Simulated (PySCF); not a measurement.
# CH7AlAsN: core binding energies at several levels of theory

How much do the core binding energies of CH7AlAsN (`[H][As@OH14+]([H])([H])[AlH2-][N]=C`) depend on the level of theory, and what does each level cost?

The runs use PySCF 2.14.0, with density-fitted response routines of our own; the level of theory stands in each step. All values are computed, except where a source is named. Atoms count from 0, in the outputs and in this text.

## (1) Starting geometry

11 atoms, charge 0, multiplicity 1; geometry from: GFN2-xTB. The atoms were then displaced at random by about 0.01 Å, so the start is not that level's minimum.

Bonds of the start (Å): C0–N1 1.26, N1–Al2 1.78, Al2–As3 2.58, C0–H4 1.07, C0–H5 1.11, Al2–H6 1.56, Al2–H7 1.55, As3–H8 1.53, As3–H9 1.51, As3–H10 1.47.

## (2) Geometry optimisation at PBE0-D3(BJ)/def2-SVP

What the job is given:

```
{"job": {"xc": "PBE0", "basis": "def2-SVP", "d3": "d3bj", "grid": 1, "shake": 0.01, "kind": "geom"}, "charge": 0, "multiplicity": 1}
C      2.075750    -0.649920    -1.223470
N      1.360360    -0.273610    -0.251000
Al     0.478580     0.254690     1.204990
As    -1.870870    -0.137700     0.212890
H      2.319300    -1.677310    -1.422000
H      2.429720     0.091170    -1.973090
H      0.208150     1.776460     1.400440
H      0.389190    -0.652240     2.456990
H     -3.131500    -0.516100    -0.559060
H     -2.685910     0.902310     0.950330
H     -1.534660     0.856420    -0.812680
```

The run is started by

```
$ OMP_NUM_THREADS=1 python probes_run.py task.json out
```

One launch serves the whole session: the jobs run in the order shown.

The log of the run:

```text
step   0  E = -2574.38899615  max force = 0.037298
step   1  E = -2574.40187301  max force = 0.019336
step   2  E = -2574.40581515  max force = 0.014987
step   3  E = -2574.40947442  max force = 0.006262
step   4  E = -2574.41018744  max force = 0.004335
step   5  E = -2574.41123383  max force = 0.003802
step   6  E = -2574.41262375  max force = 0.008352
step   7  E = -2574.41418875  max force = 0.010994
step   8  E = -2574.41405623  max force = 0.011392
step   9  E = -2574.41547110  max force = 0.009628
step  10  E = -2574.41742849  max force = 0.005173
step  11  E = -2574.41833677  max force = 0.003379
step  12  E = -2574.41865941  max force = 0.002960
step  13  E = -2574.41880310  max force = 0.001229
step  14  E = -2574.41886381  max force = 0.001026
step  15  E = -2574.41892685  max force = 0.000888
step  16  E = -2574.41894676  max force = 0.000784
step  17  E = -2574.41895994  max force = 0.000492
step  18  E = -2574.41896529  max force = 0.000315
optimisation converged
```

Run time: 83 s. Hardware: 1 thread of Arm Neoverse V2, shared host; peak memory 0.47 GiB.

Step by step: (the energy doesn't fall at every step)

```csv
step,energy from step 0 (eV),largest force component (eV/Å)
0,0.0000,1.9179
1,-0.3504,0.9943
2,-0.4577,0.7707
3,-0.5572,0.3220
4,-0.5766,0.2229
5,-0.6051,0.1955
6,-0.6429,0.4295
7,-0.6855,0.5653
8,-0.6819,0.5858
9,-0.7204,0.4951
10,-0.7737,0.2660
11,-0.7984,0.1738
12,-0.8072,0.1522
13,-0.8111,0.0632
14,-0.8127,0.0528
15,-0.8145,0.0457
16,-0.8150,0.0403
17,-0.8154,0.0253
18,-0.8155,0.0162
```

Close pairs (by a distance rule), those that changed most:

| bond | before (Å) | after (Å) | change (Å) |
| --- | --- | --- | --- |
| Al2–As3 | 2.580 | 2.717 | +0.136 |
| As3–H10 | 1.467 | 1.512 | +0.045 |
| Al2–H7 | 1.549 | 1.591 | +0.042 |
| C0–H4 | 1.074 | 1.116 | +0.042 |
| Al2–H6 | 1.558 | 1.591 | +0.033 |
| C0–N1 | 1.265 | 1.246 | -0.019 |
| As3–H8 | 1.526 | 1.513 | -0.013 |
| As3–H9 | 1.513 | 1.520 | +0.006 |

The next job starts from the end point, and lists it.

```csv
at the end point,value
"rotational constants (GHz, main isotopes)","5.652, 1.518, 1.235"
dipole moment (D),3.26
```

## (3) Core holes by ΔSCF: SCAN, X2C

What the job is given:

```
{"job": {"kind": "xps"}, "charge": 0, "multiplicity": 1}
C      1.786778    -0.651594    -1.357586
N      1.328059    -0.236714    -0.276264
Al     0.714773     0.351351     1.292185
As    -1.835467     0.325208     0.356031
H      1.152039    -0.874810    -2.247878
H      2.872541    -0.836032    -1.529247
H      0.848972     1.912625     1.564704
H      0.554628    -0.739216     2.439049
H     -2.230258    -1.039168    -0.164070
H     -3.209058     0.715547     0.875753
H     -1.945023     1.046894    -0.968357
```

Method: delta-SCF UKS SCAN, pcX-2 on the ionised atom, pcseg-1 elsewhere, spin-free X2C.

The log of the run:

```text
ground state, core basis on atom 0 (C), 139 functions
  cycle   1  E = -2595.19019788  |g| = 5.04e-01
  cycle   2  E = -2594.83412372  |g| = 1.22e+00
  cycle   3  E = -2595.25017199  |g| = 1.18e-01
  cycle   4  E = -2595.25357671  |g| = 4.99e-02
  cycle   5  E = -2595.25419380  |g| = 1.76e-02
  cycle   6  E = -2595.25428395  |g| = 4.30e-03
  cycle   7  E = -2595.25429522  |g| = 1.07e-03
  cycle   8  E = -2595.25428896  |g| = 2.62e-04
  E(ground) = -2595.19057277 Eh
hole in C 1s of atom 0
  cycle   1  E = -2583.96222070  |g| = 1.50e+00
  cycle   2  E = -2582.11796572  |g| = 2.12e+00
  cycle   3  E = -2584.16900350  |g| = 7.55e-01
  cycle   4  E = -2584.42505557  |g| = 5.09e-01
  cycle   5  E = -2584.51622656  |g| = 2.21e-01
  cycle   6  E = -2584.53880818  |g| = 3.12e-02
  cycle   7  E = -2584.53960540  |g| = 1.22e-02
  cycle   8  E = -2584.53977686  |g| = 5.60e-03
  cycle   9  E = -2584.53984384  |g| = 4.14e-03
  cycle  10  E = -2584.53988901  |g| = 2.51e-03
  cycle  11  E = -2584.53990671  |g| = 1.10e-03
  cycle  12  E = -2584.53990925  |g| = 5.14e-04
  cycle  13  E = -2584.53990994  |g| = 2.41e-04
  E(ion) = -2584.47463235 Eh   <S^2> = 0.8251   hole on atom = 1.000   binding energy = 291.596 eV
ground state, core basis on atom 1 (N), 139 functions
  cycle   1  E = -2595.26890184  |g| = 7.55e-02
  cycle   2  E = -2595.26848869  |g| = 5.12e-02
  cycle   3  E = -2595.26809307  |g| = 6.52e-02
  cycle   4  E = -2595.26904505  |g| = 5.09e-03
  cycle   5  E = -2595.26905551  |g| = 6.97e-04
  cycle   6  E = -2595.26905453  |g| = 1.51e-04
  E(ground) = -2595.20378232 Eh
hole in N 1s of atom 1
  cycle   1  E = -2579.71546107  |g| = 1.87e+00
  cycle   2  E = -2577.85632824  |g| = 2.30e+00
  cycle   3  E = -2580.10173908  |g| = 7.32e-01
  cycle   4  E = -2580.38525485  |g| = 3.69e-01
  cycle   5  E = -2580.42840987  |g| = 1.86e-01
  cycle   6  E = -2580.44287611  |g| = 2.48e-02
  cycle   7  E = -2580.44344336  |g| = 7.47e-03
  cycle   8  E = -2580.44350487  |g| = 3.28e-03
  cycle   9  E = -2580.44352199  |g| = 2.03e-03
  cycle  10  E = -2580.44352876  |g| = 7.82e-04
  cycle  11  E = -2580.44352815  |g| = 2.48e-04
  E(ion) = -2580.37839591 Eh   <S^2> = 0.7851   hole on atom = 1.000   binding energy = 403.419 eV
ground state, core basis on atom 2 (Al), 150 functions
  cycle   1  E = -2595.32359387  |g| = 2.41e-01
  cycle   2  E = -2595.32328932  |g| = 5.79e-02
  cycle   3  E = -2595.32141657  |g| = 1.01e-01
  cycle   4  E = -2595.32380330  |g| = 1.95e-02
  cycle   5  E = -2595.32387106  |g| = 1.12e-03
  cycle   6  E = -2595.32387118  |g| = 3.17e-04
  E(ground) = -2595.22500009 Eh
hole in Al 1s of atom 2
  cycle   1  E = -2536.76305667  |g| = 3.97e+00
  cycle   2  E = -2536.86492828  |g| = 2.02e+00
  cycle   3  E = -2537.34911830  |g| = 7.86e-01
  cycle   4  E = -2537.68007869  |g| = 3.92e-01
  cycle   5  E = -2537.75702357  |g| = 1.82e-01
  cycle   6  E = -2537.76934258  |g| = 8.87e-02
  cycle   7  E = -2537.77312208  |g| = 2.17e-02
  cycle   8  E = -2537.77347670  |g| = 4.35e-03
  cycle   9  E = -2537.77348865  |g| = 1.29e-03
  cycle  10  E = -2537.77348890  |g| = 3.17e-04
  E(ion) = -2537.67827580 Eh   <S^2> = 0.7522   hole on atom = 1.000   binding energy = 1565.926 eV
hole in Al 2p of atom 2
  cycle   1  E = -2592.10102075  |g| = 1.07e+00
  cycle   2  E = -2591.96432872  |g| = 9.91e-01
  cycle   3  E = -2592.30860321  |g| = 3.46e-01
  cycle   4  E = -2592.38038333  |g| = 1.28e-01
  cycle   5  E = -2592.38347064  |g| = 9.83e-02
  cycle   6  E = -2592.38786468  |g| = 3.06e-02
  cycle   7  E = -2592.38843400  |g| = 5.70e-03
  cycle   8  E = -2592.38846016  |g| = 1.48e-03
  cycle   9  E = -2592.38846110  |g| = 5.00e-04
  cycle  10  E = -2592.38846197  |g| = 2.77e-04
  E(ion) = -2592.29694827 Eh   <S^2> = 0.7538   hole on atom = 1.003   binding energy = 79.676 eV
  2p3/2 = 79.298 eV   2p1/2 = 79.806 eV
```

Wall time 18 s (1 thread of Arm Neoverse V2, shared host); peak memory 0.48 GiB.

Binding energies by hole, beside the orbital energy of the ground state; the difference holds orbital relaxation and, for a density functional, its self-interaction error:

| hole | stands for | environment | ΔSCF (eV; 2p as the shell's mean) | −ε (eV) | ⟨S²⟩ |
| --- | --- | --- | --- | --- | --- |
| C1s on C0 | C0 | C=N carbon | 291.60 | 274.9 | 0.825 |
| N1s on N1 | N1 | imine nitrogen | 403.42 | 385.1 | 0.785 |
| Al1s on Al2 | Al2 | aluminium bonded to As, N, 2 H | 1565.93 | 1517.4 | 0.752 |
| Al2p on Al2 | Al2 | aluminium bonded to As, N, 2 H | 79.47 | 70.0 | 0.754 |

With the spin-orbit splitting: Al2 2p3/2 79.30, 2p1/2 79.81 eV. The table gives each 2p level as the mean over the whole 2p shell (two parts 2p3/2, one part 2p1/2), which differs a little from the single hole in the log.

## (4) Core-electron binding energies: B3LYP, X2C

Settings changed since step 3:

```diff
@@ -1,2 +1,2 @@
-{"job": {"kind": "xps"}, "charge": 0, "multiplicity": 1}
+{"job": {"kind": "xps", "xc": "B3LYP"}, "charge": 0, "multiplicity": 1}
 C      1.786778    -0.651594    -1.357586
```

Method: delta-SCF UKS B3LYP, pcX-2 on the ionised atom, pcseg-1 elsewhere, spin-free X2C.

The log of the run:

```text
ground state, core basis on atom 0 (C), 139 functions
  cycle   1  E = -2595.07168646  |g| = 4.67e-01
  cycle   2  E = -2594.87838802  |g| = 9.99e-01
  cycle   3  E = -2595.12653026  |g| = 7.18e-02
  cycle   4  E = -2595.12766223  |g| = 3.42e-02
  cycle   5  E = -2595.12795082  |g| = 7.39e-03
  cycle   6  E = -2595.12796828  |g| = 1.99e-03
  cycle   7  E = -2595.12796986  |g| = 2.91e-04
  E(ground) = -2595.12982767 Eh
hole in C 1s of atom 0
  cycle   1  E = -2583.84029658  |g| = 1.50e+00
  cycle   2  E = -2582.16541562  |g| = 2.08e+00
  cycle   3  E = -2584.14193061  |g| = 6.52e-01
  cycle   4  E = -2584.32687917  |g| = 4.29e-01
  cycle   5  E = -2584.39355840  |g| = 1.63e-01
  cycle   6  E = -2584.40532332  |g| = 1.71e-02
  cycle   7  E = -2584.40558544  |g| = 6.60e-03
  cycle   8  E = -2584.40563602  |g| = 2.64e-03
  cycle   9  E = -2584.40565198  |g| = 1.52e-03
  cycle  10  E = -2584.40565966  |g| = 6.68e-04
  cycle  11  E = -2584.40566005  |g| = 1.29e-04
  E(ion) = -2584.40748464 Eh   <S^2> = 0.7792   hole on atom = 1.000   binding energy = 291.770 eV
ground state, core basis on atom 1 (N), 139 functions
  cycle   1  E = -2595.14093824  |g| = 5.81e-02
  cycle   2  E = -2595.14025970  |g| = 6.33e-02
  cycle   3  E = -2595.14089117  |g| = 3.41e-02
  cycle   4  E = -2595.14113797  |g| = 1.31e-03
  cycle   5  E = -2595.14113633  |g| = 2.01e-04
  E(ground) = -2595.14293401 Eh
hole in N 1s of atom 1
  cycle   1  E = -2579.59736073  |g| = 1.88e+00
  cycle   2  E = -2578.33372845  |g| = 2.26e+00
  cycle   3  E = -2580.18738043  |g| = 4.60e-01
  cycle   4  E = -2580.26236394  |g| = 3.18e-01
  cycle   5  E = -2580.31236889  |g| = 1.01e-01
  cycle   6  E = -2580.31666121  |g| = 8.72e-03
  cycle   7  E = -2580.31674242  |g| = 3.92e-03
  cycle   8  E = -2580.31676316  |g| = 1.86e-03
  cycle   9  E = -2580.31677684  |g| = 9.74e-04
  cycle  10  E = -2580.31677685  |g| = 3.09e-04
  E(ion) = -2580.31876908 Eh   <S^2> = 0.7681   hole on atom = 1.000   binding energy = 403.386 eV
ground state, core basis on atom 2 (Al), 150 functions
  cycle   1  E = -2595.17093295  |g| = 1.38e-01
  cycle   2  E = -2595.17094868  |g| = 3.92e-02
  cycle   3  E = -2595.17081494  |g| = 4.01e-02
  cycle   4  E = -2595.17109321  |g| = 1.51e-02
  cycle   5  E = -2595.17114522  |g| = 1.72e-03
  cycle   6  E = -2595.17114700  |g| = 1.22e-04
  E(ground) = -2595.17382425 Eh
hole in Al 1s of atom 2
  cycle   1  E = -2536.63766835  |g| = 4.02e+00
  cycle   2  E = -2536.92244770  |g| = 1.93e+00
  cycle   3  E = -2537.44242838  |g| = 5.94e-01
  cycle   4  E = -2537.60725037  |g| = 3.03e-01
  cycle   5  E = -2537.65871283  |g| = 8.50e-02
  cycle   6  E = -2537.66125221  |g| = 4.10e-02
  cycle   7  E = -2537.66196518  |g| = 1.04e-02
  cycle   8  E = -2537.66203868  |g| = 9.01e-04
  cycle   9  E = -2537.66203933  |g| = 1.93e-04
  E(ion) = -2537.66469767 Eh   <S^2> = 0.7519   hole on atom = 1.000   binding energy = 1564.903 eV
hole in Al 2p of atom 2
  cycle   1  E = -2591.95507853  |g| = 1.08e+00
  cycle   2  E = -2591.93239134  |g| = 8.92e-01
  cycle   3  E = -2592.20358452  |g| = 2.41e-01
  cycle   4  E = -2592.23570410  |g| = 9.24e-02
  cycle   5  E = -2592.23848591  |g| = 5.35e-02
  cycle   6  E = -2592.23972858  |g| = 1.28e-02
  cycle   7  E = -2592.23983256  |g| = 1.14e-03
  cycle   8  E = -2592.23983306  |g| = 3.76e-04
  E(ion) = -2592.24250790 Eh   <S^2> = 0.7530   hole on atom = 1.003   binding energy = 79.765 eV
  2p3/2 = 79.517 eV   2p1/2 = 79.956 eV
```

It took 24 s on 1 thread of Arm Neoverse V2, shared host; peak memory 0.62 GiB.

The holes in one table. −ε is the ground-state orbital energy:

```csv
hole,stands for,environment,ΔSCF (eV; 2p as the shell's mean),−ε (eV),⟨S²⟩
C1s on C0,C0,C=N carbon,291.77,278.2,0.779
N1s on N1,N1,imine nitrogen,403.39,388.8,0.768
Al1s on Al2,Al2,"aluminium bonded to As, N, 2 H",1564.90,1526.6,0.752
Al2p on Al2,Al2,"aluminium bonded to As, N, 2 H",79.66,72.2,0.753
```

With the spin-orbit splitting: Al2 2p3/2 79.52, 2p1/2 79.96 eV. The table gives each 2p level as the mean over the whole 2p shell (two parts 2p3/2, one part 2p1/2), which differs a little from the single hole in the log.

## (5) X-ray photoelectron lines: PBE0, X2C

Settings changed since step 4:

```diff
@@ -1,2 +1,2 @@
-{"job": {"kind": "xps", "xc": "B3LYP"}, "charge": 0, "multiplicity": 1}
+{"job": {"kind": "xps", "xc": "PBE0"}, "charge": 0, "multiplicity": 1}
 C      1.786778    -0.651594    -1.357586
```

Level: delta-SCF UKS PBE0, pcX-2 on the ionised atom, pcseg-1 elsewhere, spin-free X2C.

The log of the run:

```text
ground state, core basis on atom 0 (C), 139 functions
  cycle   1  E = -2594.48871807  |g| = 4.25e-01
  cycle   2  E = -2594.36302679  |g| = 8.42e-01
  cycle   3  E = -2594.53591709  |g| = 5.35e-02
  cycle   4  E = -2594.53655571  |g| = 2.64e-02
  cycle   5  E = -2594.53673113  |g| = 4.91e-03
  cycle   6  E = -2594.53673580  |g| = 1.50e-03
  cycle   7  E = -2594.53673785  |g| = 2.57e-04
  E(ground) = -2594.53833867 Eh
hole in C 1s of atom 0
  cycle   1  E = -2583.27130763  |g| = 1.50e+00
  cycle   2  E = -2581.77741388  |g| = 1.97e+00
  cycle   3  E = -2583.59480564  |g| = 6.19e-01
  cycle   4  E = -2583.77789439  |g| = 3.66e-01
  cycle   5  E = -2583.82569382  |g| = 1.53e-01
  cycle   6  E = -2583.83583842  |g| = 1.63e-02
  cycle   7  E = -2583.83610904  |g| = 6.60e-03
  cycle   8  E = -2583.83618174  |g| = 3.37e-03
  cycle   9  E = -2583.83621300  |g| = 2.13e-03
  cycle  10  E = -2583.83623488  |g| = 7.94e-04
  cycle  11  E = -2583.83623555  |g| = 1.67e-04
  E(ion) = -2583.83782631 Eh   <S^2> = 0.7929   hole on atom = 1.000   binding energy = 291.176 eV
ground state, core basis on atom 1 (N), 139 functions
  cycle   1  E = -2594.54989618  |g| = 7.65e-02
  cycle   2  E = -2594.54934344  |g| = 5.85e-02
  cycle   3  E = -2594.54958631  |g| = 4.89e-02
  cycle   4  E = -2594.55010251  |g| = 1.89e-03
  cycle   5  E = -2594.55010512  |g| = 3.67e-04
  E(ground) = -2594.55168150 Eh
hole in N 1s of atom 1
  cycle   1  E = -2579.02189293  |g| = 1.87e+00
  cycle   2  E = -2578.35278463  |g| = 2.04e+00
  cycle   3  E = -2579.69619001  |g| = 3.25e-01
  cycle   4  E = -2579.74026246  |g| = 7.05e-02
  cycle   5  E = -2579.74298952  |g| = 3.69e-02
  cycle   6  E = -2579.74366344  |g| = 6.06e-03
  cycle   7  E = -2579.74373329  |g| = 3.45e-03
  cycle   8  E = -2579.74376622  |g| = 1.87e-03
  cycle   9  E = -2579.74377636  |g| = 7.72e-04
  cycle  10  E = -2579.74377492  |g| = 1.71e-04
  E(ion) = -2579.74555768 Eh   <S^2> = 0.7747   hole on atom = 1.000   binding energy = 402.895 eV
ground state, core basis on atom 2 (Al), 150 functions
  cycle   1  E = -2594.57976352  |g| = 1.78e-01
  cycle   2  E = -2594.57967353  |g| = 3.93e-02
  cycle   3  E = -2594.57926717  |g| = 5.63e-02
  cycle   4  E = -2594.57993993  |g| = 9.78e-03
  cycle   5  E = -2594.57995886  |g| = 1.35e-03
  cycle   6  E = -2594.57995843  |g| = 8.93e-05
  E(ground) = -2594.58227961 Eh
hole in Al 1s of atom 2
  cycle   1  E = -2536.07832248  |g| = 4.02e+00
  cycle   2  E = -2536.50130312  |g| = 1.79e+00
  cycle   3  E = -2536.94632343  |g| = 5.09e-01
  cycle   4  E = -2537.06431897  |g| = 2.60e-01
  cycle   5  E = -2537.10124024  |g| = 7.21e-02
  cycle   6  E = -2537.10318730  |g| = 2.89e-02
  cycle   7  E = -2537.10356353  |g| = 6.48e-03
  cycle   8  E = -2537.10359384  |g| = 6.20e-04
  cycle   9  E = -2537.10359368  |g| = 1.75e-04
  E(ion) = -2537.10591754 Eh   <S^2> = 0.7520   hole on atom = 1.000   binding energy = 1564.011 eV
hole in Al 2p of atom 2
  cycle   1  E = -2591.37762026  |g| = 1.08e+00
  cycle   2  E = -2591.41221283  |g| = 8.13e-01
  cycle   3  E = -2591.63388906  |g| = 2.15e-01
  cycle   4  E = -2591.65878228  |g| = 8.26e-02
  cycle   5  E = -2591.66106332  |g| = 4.44e-02
  cycle   6  E = -2591.66193889  |g| = 9.57e-03
  cycle   7  E = -2591.66200025  |g| = 9.56e-04
  cycle   8  E = -2591.66200066  |g| = 3.86e-04
  E(ion) = -2591.66433457 Eh   <S^2> = 0.7538   hole on atom = 1.003   binding energy = 79.401 eV
  2p3/2 = 79.157 eV   2p1/2 = 79.593 eV
```

It took 23 s on 1 thread of Arm Neoverse V2, shared host; peak memory 0.62 GiB.

Binding energies by hole, beside the orbital energy of the ground state; the difference holds orbital relaxation and, for a density functional, its self-interaction error:

```csv
hole,stands for,environment,ΔSCF (eV; 2p as the shell's mean),−ε (eV),⟨S²⟩
C1s on C0,C0,C=N carbon,291.18,279.6,0.793
N1s on N1,N1,imine nitrogen,402.90,390.7,0.775
Al1s on Al2,Al2,"aluminium bonded to As, N, 2 H",1564.01,1530.0,0.752
Al2p on Al2,Al2,"aluminium bonded to As, N, 2 H",79.30,72.8,0.754
```

With the spin-orbit splitting: Al2 2p3/2 79.16, 2p1/2 79.59 eV. The table gives each 2p level as the mean over the whole 2p shell (two parts 2p3/2, one part 2p1/2), which differs a little from the single hole in the log.

## (6) Core holes by ΔSCF: PBE, X2C

Settings changed since step 5:

```diff
@@ -1,2 +1,2 @@
-{"job": {"kind": "xps", "xc": "PBE0"}, "charge": 0, "multiplicity": 1}
+{"job": {"kind": "xps", "xc": "PBE"}, "charge": 0, "multiplicity": 1}
 C      1.786778    -0.651594    -1.357586
```

Method: delta-SCF UKS PBE, pcX-2 on the ionised atom, pcseg-1 elsewhere, spin-free X2C.

The log of the run:

```text
ground state, core basis on atom 0 (C), 139 functions
  cycle   1  E = -2594.38616923  |g| = 4.93e-01
  cycle   2  E = -2593.86086790  |g| = 1.43e+00
  cycle   3  E = -2594.44574250  |g| = 1.49e-01
  cycle   4  E = -2594.45176789  |g| = 6.43e-02
  cycle   5  E = -2594.45273088  |g| = 2.59e-02
  cycle   6  E = -2594.45294841  |g| = 7.82e-03
  cycle   7  E = -2594.45297172  |g| = 1.08e-03
  cycle   8  E = -2594.45297348  |g| = 2.76e-04
  E(ground) = -2594.45512912 Eh
hole in C 1s of atom 0
  cycle   1  E = -2583.20119824  |g| = 1.51e+00
  cycle   2  E = -2580.95280219  |g| = 2.34e+00
  cycle   3  E = -2583.32077630  |g| = 8.37e-01
  cycle   4  E = -2583.56485936  |g| = 6.74e-01
  cycle   5  E = -2583.74777010  |g| = 2.18e-01
  cycle   6  E = -2583.76784288  |g| = 6.67e-02
  cycle   7  E = -2583.77066903  |g| = 1.29e-02
  cycle   8  E = -2583.77081952  |g| = 3.46e-03
  cycle   9  E = -2583.77083169  |g| = 1.59e-03
  cycle  10  E = -2583.77083600  |g| = 5.37e-04
  cycle  11  E = -2583.77083608  |g| = 2.33e-04
  E(ion) = -2583.77297996 Eh   <S^2> = 0.7801   hole on atom = 1.000   binding energy = 290.676 eV
ground state, core basis on atom 1 (N), 139 functions
  cycle   1  E = -2594.46564634  |g| = 9.63e-02
  cycle   2  E = -2594.46293825  |g| = 1.16e-01
  cycle   3  E = -2594.46415205  |g| = 9.08e-02
  cycle   4  E = -2594.46599380  |g| = 3.17e-03
  cycle   5  E = -2594.46599835  |g| = 6.35e-04
  cycle   6  E = -2594.46599828  |g| = 2.73e-04
  E(ground) = -2594.46809332 Eh
hole in N 1s of atom 1
  cycle   1  E = -2578.94498918  |g| = 1.89e+00
  cycle   2  E = -2576.68373021  |g| = 2.53e+00
  cycle   3  E = -2579.27650489  |g| = 7.78e-01
  cycle   4  E = -2579.54864801  |g| = 4.95e-01
  cycle   5  E = -2579.64279996  |g| = 2.34e-01
  cycle   6  E = -2579.66828945  |g| = 3.75e-02
  cycle   7  E = -2579.66899290  |g| = 1.22e-02
  cycle   8  E = -2579.66912765  |g| = 2.17e-03
  cycle   9  E = -2579.66913518  |g| = 1.19e-03
  cycle  10  E = -2579.66913791  |g| = 3.74e-04
  E(ion) = -2579.67149686 Eh   <S^2> = 0.7667   hole on atom = 1.000   binding energy = 402.636 eV
ground state, core basis on atom 2 (Al), 150 functions
  cycle   1  E = -2594.49575245  |g| = 2.28e-01
  cycle   2  E = -2594.49531890  |g| = 6.26e-02
  cycle   3  E = -2594.49250667  |g| = 1.24e-01
  cycle   4  E = -2594.49584928  |g| = 2.73e-02
  cycle   5  E = -2594.49601373  |g| = 5.26e-03
  cycle   6  E = -2594.49601863  |g| = 4.89e-04
  E(ground) = -2594.49914227 Eh
hole in Al 1s of atom 2
  cycle   1  E = -2536.01968157  |g| = 4.04e+00
  cycle   2  E = -2535.71719270  |g| = 2.32e+00
  cycle   3  E = -2535.63576573  |g| = 1.39e+00
  cycle   4  E = -2536.76194823  |g| = 6.54e-01
  cycle   5  E = -2536.95809759  |g| = 4.22e-01
  cycle   6  E = -2537.00555874  |g| = 3.25e-01
  cycle   7  E = -2537.05351415  |g| = 5.76e-02
  cycle   8  E = -2537.05588876  |g| = 1.13e-02
  cycle   9  E = -2537.05599335  |g| = 3.42e-03
  cycle  10  E = -2537.05600229  |g| = 8.83e-04
  cycle  11  E = -2537.05600178  |g| = 1.67e-04
  E(ion) = -2537.05912886 Eh   <S^2> = 0.7516   hole on atom = 1.000   binding energy = 1563.022 eV
hole in Al 2p of atom 2
  cycle   1  E = -2591.29717048  |g| = 1.08e+00
  cycle   2  E = -2590.95781961  |g| = 1.18e+00
  cycle   3  E = -2591.46374706  |g| = 4.19e-01
  cycle   4  E = -2591.57426184  |g| = 1.52e-01
  cycle   5  E = -2591.57857792  |g| = 1.28e-01
  cycle   6  E = -2591.58538093  |g| = 4.14e-02
  cycle   7  E = -2591.58648261  |g| = 5.37e-03
  cycle   8  E = -2591.58650368  |g| = 1.31e-03
  cycle   9  E = -2591.58650409  |g| = 2.73e-04
  E(ion) = -2591.58964479 Eh   <S^2> = 0.7531   hole on atom = 1.003   binding energy = 79.171 eV
  2p3/2 = 78.907 eV   2p1/2 = 79.356 eV
```

It took 11 s on 1 thread of Arm Neoverse V2, shared host; peak memory 0.48 GiB.

The holes in one table. −ε is the ground-state orbital energy:

```
       hole  stands for                     environment  ΔSCF (eV; 2p as the shell's mean)  −ε (eV)   ⟨S²⟩
  C1s on C0          C0                      C=N carbon                             290.68    270.3  0.780
  N1s on N1          N1                  imine nitrogen                             402.64    379.9  0.767
Al1s on Al2         Al2  aluminium bonded to As, N, 2 H                            1563.02   1508.7  0.752
Al2p on Al2         Al2  aluminium bonded to As, N, 2 H                              79.06     68.0  0.753
```

With the spin-orbit splitting: Al2 2p3/2 78.91, 2p1/2 79.36 eV. The table gives each 2p level as the mean over the whole 2p shell (two parts 2p3/2, one part 2p1/2), which differs a little from the single hole in the log.

(Part 1 of 2 ends here.)
